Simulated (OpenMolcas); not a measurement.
# One shape, several levels: GeS (germanium sulfide)

Wanted: a comparison of 6 runs (HF/def2-SVP, HF/def-TZVP, B3LYP/6-31G*, PBE0/def2-SVP, MP2/STO-3G) of GeS (germanium sulfide). 

The calculation is run with OpenMolcas 26.06.

3 further runs of the same task are left out: 2 that didn't finish, 1 set aside as unsound or not needed.

**1. The molecule**

The species is GeS (2 atoms), meant as a singlet with charge 0. As SMILES, `[S+]#[Ge-]`. Geometry: the measured bond length.

Bond lengths: S1–Ge2 2.012 Å.

**2. Energy and forces at HF/def2-SVP (run 1)**

Contents of run.input:

```
* GeS Hartree-Fock

&GATEWAY
  BASLIB
  $CurrDir
  COORD
  2
  bohr
  S      0.00000000     0.00000000     0.00000000
  Ge     0.00000000     0.00000000     3.80229148
  BASIS
  def2-SVP
  GROUP
  NoSym

&SEWARD

&SCF
  THRESHOLDS
  1e-10 1e-07 1e-07 1e-05
  PRORBITALS
  1 1

&ALASKA
```

The basis set def2-SVP is read from a file made from the Basis Set Exchange's data (not shown).

On the command line:

```bash
$ export MOLCAS_MEM=1860
$ pymolcas run.input > run.log
```

What it wrote:

```text
--- Start Module: gateway ---
[...]
--- Stop Module: gateway /rc=_RC_ALL_IS_WELL_ ---
[...]
      Basis functions           50
[...]
--- Start Module: scf ---
[...]
       Convergence after  12 Iterations
[...]
::    Total SCF energy                              -2472.5412958025
[...]
      Total spin, S                                     0.0000000000
[...]
      Total electronic charge=   48.000000
      Total            charge=   -0.000000
[...]
      Dipole Moment (debye):
      Origin of the operator (angstrom)=    0.0000    0.0000    1.4046
                   X= -3.6543E-15               Y=  1.0502E-14               Z=  2.5350E+00           Total=  2.5350E+00
      Quadrupole Moment (debye*angstrom):
[...]
--- Stop Module: scf /rc=_RC_ALL_IS_WELL_ ---
--- Start Module: alaska ---
[...]
 *              Molecular gradients               *
 **************************************************
  Irreducible representation: a
 ------------------------------------------------------------------------------------------
                              X                       Y                       Z
 ------------------------------------------------------------------------------------------
  S1                3.95229905492237E-17   -2.19365773750547E-15   -1.00735957894571E-02
  GE2              -3.95229905492225E-17    2.19365773750546E-15    1.00735957894571E-02
 ------------------------------------------------------------------------------------------
--- Stop Module: alaska /rc=_RC_ALL_IS_WELL_ ---
[...]
```

Run time: 2.7 s. Hardware: 1 thread of Arm Neoverse V1, shared host; peak memory 0.38 GiB.

**3. The charge distribution at HF/def-TZVP (Cholesky decomposition) (run 2)**

Contents of mol.input:

```
* GeS Hartree-Fock

&gateway
  coord
  2
  bohr
  S      0.00000000     0.00000000     0.00000000
  Ge     0.00000000     0.00000000     3.80229148
  basis=def-TZVP
  group=NoSym

&seward
  low

&scf
  iterations=87
  core
  prorbitals=1 2

&localisation
  pao
```

On the command line:

```bash
$ export MOLCAS_MEM=1860
$ pymolcas mol.input > mol.log
```

What it wrote:

```text
--- Start Module: gateway ---
[...]
--- Stop Module: gateway /rc=_RC_ALL_IS_WELL_ ---
[...]
      Basis functions           58
[...]
--- Start Module: scf ---
[...]
       Convergence after  16 Iterations
[...]
::    Total SCF energy                              -2472.9326552169
[...]
      Total spin, S                                     0.0000000000
[...]
      Total electronic charge=   48.000000
      Total            charge=   -0.000000
[...]
      Dipole Moment (debye):
      Origin of the operator (angstrom)=    0.0000    0.0000    1.4046
                   X= -2.5753E-16               Y= -3.4129E-16               Z=  2.9462E+00           Total=  2.9462E+00
      Quadrupole Moment (debye*angstrom):
[...]
--- Stop Module: scf /rc=_RC_ALL_IS_WELL_ ---
[...]
--- Start Module: localisation ---
[...]
--- Stop Module: localisation /rc=_RC_ALL_IS_WELL_ ---
[...]
```

It took 2.8 s on 1 thread of Arm Neoverse V1, shared host.

Atomic charges (e):

```csv
atom,Mulliken
S1,-0.423
Ge2,+0.423
```

**4. Energy and forces at B3LYP/6-31G(d) (spherical functions) (run 3)**

Contents of mol.xyz:

```xyz
2

S      0.000000     0.000000     0.000000
Ge     0.000000     0.000000     2.012086
```

Contents of run.input:

```
&gateway
 baslib
 $CurrDir
 coord
 mol.xyz
 basis
 6-31Gs
 group
 NoSym

&seward
 gridinput
 Grid=UltraFine
 End of Grid

&scf
 ksdft
 B3LYP
 thresholds
 1e-10 1e-07 1e-07 1e-05
 prorbitals
 0

&alaska
```

The basis set 6-31G* is read from a file made from the Basis Set Exchange's data (not shown).

On the command line:

```bash
$ export MOLCAS_MEM=1860
$ pymolcas run.input > run.log
```

What it wrote:

```text
--- Start Module: gateway ---
[...]
--- Stop Module: gateway /rc=_RC_ALL_IS_WELL_ ---
[...]
      Basis functions           50
[...]
--- Start Module: scf ---
[...]
       Convergence after  13 Iterations
[...]
::    Total KS-DFT energy                           -2474.9884132313
[...]
      Total spin, S                                     0.0000000000
[...]
      Total electronic charge=   48.000000
      Total            charge=   -0.000000
[...]
      Dipole Moment (debye):
      Origin of the operator (angstrom)=    0.0000    0.0000    1.4046
                   X=  2.5934E-15               Y=  8.7953E-16               Z=  2.0161E+00           Total=  2.0161E+00
      Quadrupole Moment (debye*angstrom):
[...]
--- Stop Module: scf /rc=_RC_ALL_IS_WELL_ ---
[...]
--- Start Module: alaska ---
[...]
 *              Molecular gradients               *
 **************************************************
  Irreducible representation: a
 ------------------------------------------------------------------------------------------
                              X                       Y                       Z
 ------------------------------------------------------------------------------------------
  S1               -1.76155725303029E-16    5.11659576046770E-16    1.51552675095772E-02
  GE2               1.69854008624970E-16   -5.10819340042607E-16   -1.51552675095772E-02
 ------------------------------------------------------------------------------------------
--- Stop Module: alaska /rc=_RC_ALL_IS_WELL_ ---
[...]
```

Run time: 7.2 s. Hardware: 1 thread of Arm Neoverse V1, shared host; peak memory 0.38 GiB.

Runs 4 to 5 aren't shown in full; the table further down has their settings and results.

**5. The energy at MP2/STO-3G (run 6)**

Contents of run.input:

```
&GATEWAY
  BasLib=$CurrDir
  Coord
  2
  angstrom
  S        0.000000       0.000000       0.000000
  Ge       0.000000       0.000000       2.012086
  Basis=STO-3G
  Group=NoSym

&SEWARD

&SCF
  Thresholds=1e-10 1e-07 1e-07 1e-05
  PrOrbitals=1 1

&MBPT2
  Frozen=14
```

The basis set STO-3G is read from a file made from the Basis Set Exchange's data (not shown).

On the command line:

```bash
$ export MOLCAS_MEM=1860
$ pymolcas run.input > run.log
```

What it wrote:

```text
--- Start Module: gateway ---
[...]
--- Stop Module: gateway /rc=_RC_ALL_IS_WELL_ ---
[...]
      Basis functions           27
[...]
--- Start Module: scf ---
[...]
       Convergence after  13 Iterations
[...]
::    Total SCF energy                              -2444.9074606456
[...]
      Total spin, S                                     0.0000000000
[...]
      Total electronic charge=   48.000000
      Total            charge=   -0.000000
[...]
      Dipole Moment (debye):
      Origin of the operator (angstrom)=    0.0000    0.0000    1.4046
                   X= -3.9520E-15               Y=  4.0347E-15               Z=  1.2552E+00           Total=  1.2552E+00
      Quadrupole Moment (debye*angstrom):
[...]
--- Stop Module: scf /rc=_RC_ALL_IS_WELL_ ---
--- Start Module: mbpt2 ---
[...]
WARNING!
Default frozen orbitals as non valence orbitals is overwritten by user input.
Default values:  19
[...]
       Reference weight ( Cref**2 )         =        0.91608
::    Total MBPT2 energy                            -2445.0048381677
[...]
      Total MBPT2 calculations                           0.04      0.04
--- Stop Module: mbpt2 /rc=_RC_ALL_IS_WELL_ ---
[...]
```

Run time: 1.8 s. Hardware: 1 thread of Arm Neoverse V1, shared host; peak memory 0.37 GiB.

**6. All runs side by side**

```
run                                 level  integral approximation        task   energy (Eh)  dipole moment (D) of the reference  HOMO energy (eV)  LUMO energy (eV)  wall time
  1                           HF/def2-SVP                    none    gradient  -2472.541296                                2.54            -10.19              0.75      2.7 s
  2  HF/def-TZVP (Cholesky decomposition)                  CD low  properties  -2472.932655                                2.95            -10.25              0.56      2.8 s
  3    B3LYP/6-31G* (spherical functions)                    none    gradient  -2474.988413                                2.02             -7.71             -2.54      7.2 s
  4                         PBE0/def2-SVP                    none    gradient  -2474.439452                                1.97             -7.90             -2.25        6 s
  5    B3LYP/6-31G* (Cartesian functions)                    none    gradient  -2474.996859                                2.03             -7.70             -2.54      8.1 s
  6                            MP2/STO-3G                    none      energy  -2445.004838                                1.26             -6.43              5.41      1.8 s
```

**7. Outcome**

| quantity | value |
| --- | --- |
| run 6: total energy | -2445.00484 Eh |
| run 6: dipole moment (mean-field density) | 1.26 D |
| run 6: HOMO energy (Hartree–Fock orbitals) | -6.43 eV |
| run 6: LUMO energy (Hartree–Fock orbitals) | 5.41 eV |
| run 6: HOMO–LUMO gap (Hartree–Fock orbitals) | 11.84 eV |
| run 6: correlation energy (14 core orbitals frozen) | -97.4 mEh |

What this shows: Over runs 1, 2, 3, 4, 5 the dipole moment (its size) runs from 1.97 D (PBE0/def2-SVP) to 2.95 D (HF/def-TZVP). The two ends differ in method and basis. Over runs 1, 2, 3, 4, 5 the HOMO–LUMO gap runs from 5.16 eV (B3LYP/6-31G*) to 10.93 eV (HF/def2-SVP). Totals of different functionals can't be ranked against each other. In run 6 the basis is minimal, so the values are rough. All runs together took 29 s, the longest 8.1 s.
